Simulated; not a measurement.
# TiAl6Ni5: properties of a relaxed candidate, part 3 of 3

The task, for TiAl6Ni5: compute bands, density of states and charges, tighten the relaxation and test it by its phonons.

DFT PBE, scalar-relativistic, plane waves, PAW. Earlier steps stand in the parts before.

## 6. Force constants and dispersion

File input.yaml:

```yaml
crystal:
  lattice:
    - [4.0662648035, 0.0, 0.0]
    - [0.0, 4.0662648035, 0.0]
    - [0.0, 0.0, 9.3407892666]
  atoms:
    - { symbol: Ti, position: [0.5, 0.5, 0.5] }
    - { symbol: Al, position: [0.0, 0.5, 0.0] }
    - { symbol: Al, position: [0.5, 0.0, 0.0] }
    - { symbol: Al, position: [0.0, 0.5, 0.3133009283] }
    - { symbol: Al, position: [0.5, 0.0, 0.3133009283] }
    - { symbol: Al, position: [0.0, 0.5, 0.6866990717] }
    - { symbol: Al, position: [0.5, 0.0, 0.6866990717] }
    - { symbol: Ni, position: [0.5, 0.5, 0.1615243713] }
    - { symbol: Ni, position: [0.0, 0.0, 0.151406175] }
    - { symbol: Ni, position: [0.0, 0.0, 0.5] }
    - { symbol: Ni, position: [0.5, 0.5, 0.8384756287] }
    - { symbol: Ni, position: [0.0, 0.0, 0.848593825] }
basis:
  ecutwfc: 420
kpoints:
  mp_grid: { grid: [10, 10, 4] }
hamiltonian:
  xc: pbe
scf:
  occupations: { method: fermi_dirac, width: 0.15 }
output:
  eigenvalues: true
phonons:
  method: dfpt
  qmesh: [2, 2, 1]
  temperatures: { t_max: 1000, t_step: 100 }
  qpath:
    path:
      - [[0.0, 0.0, 0.0], [0.0, 0.5, 0.0], [0.5, 0.5, 0.0], [0.0, 0.0, 0.0], [0.0, 0.0, 0.5], [0.0, 0.5, 0.5], [0.5, 0.5, 0.5], [0.0, 0.0, 0.5]]
      - [[0.0, 0.5, 0.0], [0.0, 0.5, 0.5]]
      - [[0.5, 0.5, 0.0], [0.5, 0.5, 0.5]]
    npoints: 8
```

The run is started by

```
dft run input.yaml --threads 4 --pin off --max-ram 8192MiB --backend cpu --events-out ev --progress --plain --runs-dir out
```

Log:

```text
Warning: RAYON_NUM_THREADS=4 ignored (pool sized by the plan → 4); use --threads N
band count auto-derived: 73 (N_el = 120.0; filled up to band 60; 72 by the electrons, moments and atoms)
Engine: dft, x86_64-unknown-linux-gnu
Pseudopotentials: kind: paw
Pseudopotential: Ti, paw, valence charge 12, recommended cutoff 420 eV (normal), Ti.paw
Pseudopotential: Al, paw, valence charge 3, recommended cutoff 420 eV (normal), Al.paw
Pseudopotential: Ni, paw, valence charge 18, recommended cutoff 420 eV (normal), Ni.paw
Functional definition: PBE
  parameter kappa = 0.804
  parameter beta = 0.06672455060314922
  exchange = pbe_x(kappa = kappa, mu = beta*pi^2/3)
  correlation = pbe_c(beta = beta)
Crystal: 12 atoms, lattice volume = 154.445 Å³
Basis set: ecut = 420 eV, 3031 PW (Γ), exchange–correlation on 60×60×128 points (8 copies of the dense FFT grid, shifted against one another)
Bands: 73, of which v1, the nominal top of the filled ones, is band 60 counted from 1 (59 counted from 0)
Symmetry: 16 space group operations
k-points: 63 of 400
Non-local potential: Ti, projectors of the file, l = 0: 3, l = 1: 2, l = 2: 3, l = 3: 1
Non-local potential: Al, projectors of the file, l = 0: 2, l = 1: 2, l = 2: 1
Non-local potential: Ni, projectors of the file, l = 0: 3, l = 1: 2, l = 2: 3, l = 3: 1
PAW form: soft (Blöchl's): semilocal exchange-correlation on the pseudo side does not see the compensation charge
PAW one-centre angular grid: Ti, 590 points (default); XC on 64 Gauss nodes
PAW one-centre angular grid: Al, 110 points (default); XC on 64 Gauss nodes
PAW one-centre angular grid: Ni, 590 points (default); XC on 64 Gauss nodes
Initial density: superposition of atomic densities (neutral atoms: chi_scale 0, normalization atom), corrected by the library's trained network
Initial wavefunctions: pseudopotential atomic-orbital guess
Functional: x = pbe(κ = 0.804, μ = 0.2195149727645171), c = pbe(β = 0.06672455060314922)
SCF iter   1: F=—  HF=-34930.233355 eV  |F-HF|=—  |Δ(HF+E_count)|=         —  Δρ=6.21e-3  dr2=1.60e-1  ethr=1.77e-3  ⟨swp⟩=8.8  Hψ=19699  notcnv=0
preconditioner: auto → Kerker (q_TF=auto, 2.616 Å⁻¹)  [metal: Δε(μ)=0.016 eV  Ē_g=5.625 eV  σ=0.150 eV  W_gap=0.03  n_scr=54 (ndim 8)  ℏωp=25.4 eV  f_vac=0.000  D(μ)=6.42/eV (n_scr^D=56)]
SCF iter   2: F=—  HF=-34930.228790 eV  |F-HF|=—  |Δ(HF+E_count)|=   4.56e-3  Δρ=3.75e-3  dr2=6.58e-2  ethr=1.34e-4  ⟨swp⟩=1.0  Hψ=5295  notcnv=0
SCF iter   3: F=—  HF=-34930.225488 eV  |F-HF|=—  |Δ(HF+E_count)|=   3.30e-3  Δρ=1.96e-3  dr2=3.40e-3  ethr=5.48e-5  ⟨swp⟩=1.0  Hψ=4602  notcnv=0
SCF iter   4: F=—  HF=-34930.225050 eV  |F-HF|=—  |Δ(HF+E_count)|=   4.37e-4  Δρ=4.43e-4  dr2=6.79e-4  ethr=2.84e-6  ⟨swp⟩=2.0  Hψ=7103  notcnv=0
SCF iter   5: F=—  HF=-34930.225000 eV  |F-HF|=—  |Δ(HF+E_count)|=   5.03e-5  Δρ=1.11e-4  dr2=6.78e-5  ethr=5.65e-7  ⟨swp⟩=1.1  Hψ=4604  notcnv=0
SCF iter   6: F=—  HF=-34930.224991 eV  |F-HF|=—  |Δ(HF+E_count)|=   8.80e-6  Δρ=7.92e-5  dr2=1.15e-5  ethr=5.65e-8  ⟨swp⟩=2.3  Hψ=7275  notcnv=0
SCF iter   7: F=—  HF=-34930.224996 eV  |F-HF|=—  |Δ(HF+E_count)|=   4.84e-6  Δρ=4.63e-5  dr2=2.55e-6  ethr=9.55e-9  ⟨swp⟩=1.3  Hψ=4762  notcnv=0
SCF iter   8: F=—  HF=-34930.224991 eV  |F-HF|=—  |Δ(HF+E_count)|=   5.17e-6  Δρ=1.15e-5  dr2=1.44e-7  ethr=2.12e-9  ⟨swp⟩=2.1  Hψ=5786  notcnv=0
SCF iter   9: F=—  HF=-34930.224991 eV  |F-HF|=—  |Δ(HF+E_count)|=   1.81e-8  Δρ=2.91e-6  dr2=1.03e-8  ethr=1.20e-10  ⟨swp⟩=2.0  Hψ=6449  notcnv=0
SCF iter  10: F=—  HF=-34930.224991 eV  |F-HF|=—  |Δ(HF+E_count)|=  8.51e-10  Δρ=6.19e-7  dr2=6.05e-10  ethr=8.59e-12  ⟨swp⟩=2.3  Hψ=7443  notcnv=0
SCF iter  11: F=—  HF=-34930.224991 eV  |F-HF|=—  |Δ(HF+E_count)|=  1.16e-10  Δρ=3.07e-7  dr2=1.18e-10  ethr=1.00e-12  ⟨swp⟩=1.5  Hψ=4645  notcnv=0
SCF iter  12: F=—  HF=-34930.224991 eV  |F-HF|=—  |Δ(HF+E_count)|=  1.46e-11  Δρ=1.49e-7  dr2=3.50e-11  ethr=1.00e-12  ⟨swp⟩=1.0  Hψ=4599  notcnv=0
SCF iter  13: F=-34930.224991 eV  HF=-34930.224991 eV  |F-HF|=0.00e0  |Δ(HF+E_count)|=  7.28e-12  Δρ=2.53e-8  dr2=9.12e-13  ethr=1.00e-12  ⟨swp⟩=4.1  Hψ=19557  notcnv=0
SCF 1 converged in 13 iterations: F = -34930.224991 eV  dr2 = 9.12e-13
phonons: the bands overlap, so this run is a metal and interpolates without the dipole-dipole term. If the crystal is really an insulator or semiconductor, its LO-TO splitting is missing
NSCF: frozen V_eff on 63 k-points
NSCF: frozen V_eff on 108 k-points
DFPT response loops at q = (0, 0, 0) (fractional): preconditioner auto → Kerker (q_TF=auto, 2.616 Å⁻¹) (partly filled bands, converged f_vac=0.000); β = 1.00, the filter's whole step (`scf.mixing.beta` (0.50) is not read by the response loops under this deck's `scf.mixing.preconditioner`; to damp them name `kerker` or `kerker_dos`, under which they read `scf.mixing.beta`, and type it under 1.00, their step now; both keys bind the ground state too); Broyden in place of MSR1
NSCF: frozen V_eff on 216 k-points
DFPT response loops at q = (0, -0.5, 0) (fractional): mixed as the last ones told, above
NSCF: frozen V_eff on 216 k-points
DFPT response loops at q = (-0.5, -0.5, 0) (fractional): mixed as the last ones told, above
```

Wall time 72 min (4 threads of Intel Xeon at 2.50GHz (Skylake/Cascade Lake), shared host).

The run hit its time limit, so its numbers aren't used.

## 7. Phonons at the zone centre

input.yaml, as its differences from that of step 6:

```diff
@@ -30,9 +30 @@
   method: dfpt
-  qmesh: [2, 2, 1]
-  temperatures: { t_max: 1000, t_step: 100 }
-  qpath:
-    path:
-      - [[0.0, 0.0, 0.0], [0.0, 0.5, 0.0], [0.5, 0.5, 0.0], [0.0, 0.0, 0.0], [0.0, 0.0, 0.5], [0.0, 0.5, 0.5], [0.5, 0.5, 0.5], [0.0, 0.0, 0.5]]
-      - [[0.0, 0.5, 0.0], [0.0, 0.5, 0.5]]
-      - [[0.5, 0.5, 0.0], [0.5, 0.5, 0.5]]
-    npoints: 8
```

The run is started by

```
dft run input.yaml --threads 4 --pin off --max-ram 8192MiB --backend cpu --events-out ev --progress --plain --runs-dir out
```

Log:

```text
Warning: RAYON_NUM_THREADS=4 ignored (pool sized by the plan → 4); use --threads N
band count auto-derived: 73 (N_el = 120.0; filled up to band 60; 72 by the electrons, moments and atoms)
zone centre: on kpoints.mp_grid the ground state, and the responses unless they are solved on pairs of k-points, stand on 108 of the mesh's 400 k-points, reduced under 4 symmetry operations, with k and −k counted as one. Each operation leaves every solved displacement unchanged or reverses it
[... 10 set-up lines as earlier in the session ...]
Crystal: 12 atoms, lattice volume = 154.445 Å³
Basis set: ecut = 420 eV, 3031 PW (Γ), exchange–correlation on 60×60×128 points (8 copies of the dense FFT grid, shifted against one another)
Bands: 73, of which v1, the nominal top of the filled ones, is band 60 counted from 1 (59 counted from 0)
[... 1 set-up line as earlier in the session ...]
k-points: 108 of 400 (irreducible under 4 space group operations, time reversal used)
[... 10 set-up lines as earlier in the session ...]
SCF iter   1: F=—  HF=-34930.233433 eV  |F-HF|=—  |Δ(HF+E_count)|=         —  Δρ=6.22e-3  dr2=1.60e-1  ethr=1.77e-3  ⟨swp⟩=8.6  Hψ=33745  notcnv=0
preconditioner: auto → Kerker (q_TF=auto, 2.616 Å⁻¹)  [metal: Δε(μ)=0.016 eV  Ē_g=5.625 eV  σ=0.150 eV  W_gap=0.03  n_scr=54 (ndim 8)  ℏωp=25.4 eV  f_vac=0.000  D(μ)=6.42/eV (n_scr^D=56)]
SCF iter   2: F=—  HF=-34930.228788 eV  |F-HF|=—  |Δ(HF+E_count)|=   4.65e-3  Δρ=3.74e-3  dr2=6.57e-2  ethr=1.34e-4  ⟨swp⟩=1.0  Hψ=9075  notcnv=0
SCF iter   3: F=—  HF=-34930.225468 eV  |F-HF|=—  |Δ(HF+E_count)|=   3.32e-3  Δρ=1.92e-3  dr2=3.28e-3  ethr=5.47e-5  ⟨swp⟩=1.0  Hψ=7889  notcnv=0
SCF iter   4: F=—  HF=-34930.225045 eV  |F-HF|=—  |Δ(HF+E_count)|=   4.23e-4  Δρ=4.27e-4  dr2=6.68e-4  ethr=2.73e-6  ⟨swp⟩=2.0  Hψ=12221  notcnv=0
SCF iter   5: F=—  HF=-34930.224993 eV  |F-HF|=—  |Δ(HF+E_count)|=   5.22e-5  Δρ=1.15e-4  dr2=6.98e-5  ethr=5.57e-7  ⟨swp⟩=1.1  Hψ=7891  notcnv=0
SCF iter   6: F=—  HF=-34930.224991 eV  |F-HF|=—  |Δ(HF+E_count)|=   1.78e-6  Δρ=7.99e-5  dr2=1.16e-5  ethr=5.82e-8  ⟨swp⟩=2.3  Hψ=12270  notcnv=0
SCF iter   7: F=—  HF=-34930.224987 eV  |F-HF|=—  |Δ(HF+E_count)|=   4.53e-6  Δρ=4.41e-5  dr2=2.40e-6  ethr=9.63e-9  ⟨swp⟩=1.4  Hψ=8350  notcnv=0
SCF iter   8: F=—  HF=-34930.224991 eV  |F-HF|=—  |Δ(HF+E_count)|=   4.10e-6  Δρ=1.13e-5  dr2=1.39e-7  ethr=2.00e-9  ⟨swp⟩=2.1  Hψ=10237  notcnv=0
SCF iter   9: F=—  HF=-34930.224991 eV  |F-HF|=—  |Δ(HF+E_count)|=   1.70e-8  Δρ=2.82e-6  dr2=9.86e-9  ethr=1.16e-10  ⟨swp⟩=2.0  Hψ=11159  notcnv=0
SCF iter  10: F=—  HF=-34930.224991 eV  |F-HF|=—  |Δ(HF+E_count)|=  8.51e-10  Δρ=7.17e-7  dr2=8.27e-10  ethr=8.22e-12  ⟨swp⟩=2.4  Hψ=13263  notcnv=0
SCF iter  11: F=—  HF=-34930.224991 eV  |F-HF|=—  |Δ(HF+E_count)|=  1.31e-10  Δρ=3.46e-7  dr2=1.44e-10  ethr=1.00e-12  ⟨swp⟩=2.0  Hψ=8812  notcnv=0
SCF iter  12: F=—  HF=-34930.224991 eV  |F-HF|=—  |Δ(HF+E_count)|=  1.46e-11  Δρ=1.59e-7  dr2=4.04e-11  ethr=1.00e-12  ⟨swp⟩=1.0  Hψ=7884  notcnv=0
SCF iter  13: F=-34930.224991 eV  HF=-34930.224991 eV  |F-HF|=0.00e0  |Δ(HF+E_count)|=  1.46e-11  Δρ=2.77e-8  dr2=1.14e-12  ethr=1.00e-12  ⟨swp⟩=4.1  Hψ=33820  notcnv=0
SCF 1 converged in 13 iterations: F = -34930.224991 eV  dr2 = 1.14e-12
DFPT response loops at Γ: preconditioner auto → Kerker (q_TF=auto, 2.616 Å⁻¹) (partly filled bands, converged f_vac=0.000); β = 1.00, the filter's whole step (`scf.mixing.beta` (0.50) is not read by the response loops under this deck's `scf.mixing.preconditioner`; to damp them name `kerker` or `kerker_dos`, under which they read `scf.mixing.beta`, and type it under 1.00, their step now; both keys bind the ground state too); Broyden in place of MSR1
```

Wall time 24 min (4 threads of Intel Xeon at 2.50GHz (Skylake/Cascade Lake), shared host).

It was stopped at the time limit.

## 8. What came out

The summary covers parts 1 to 3.

| quantity | value |
| --- | --- |
| gap | none (metal) |
| states at the Fermi level | 6.16 per eV per cell |

What this shows: It comes out metallic. Of the projected weight within 0.25 eV of the Fermi level, the largest part is Ni 3d (41 %) and Ti 3d (30 %). The final runs have no spin polarisation, so a magnetic state may lie lower.
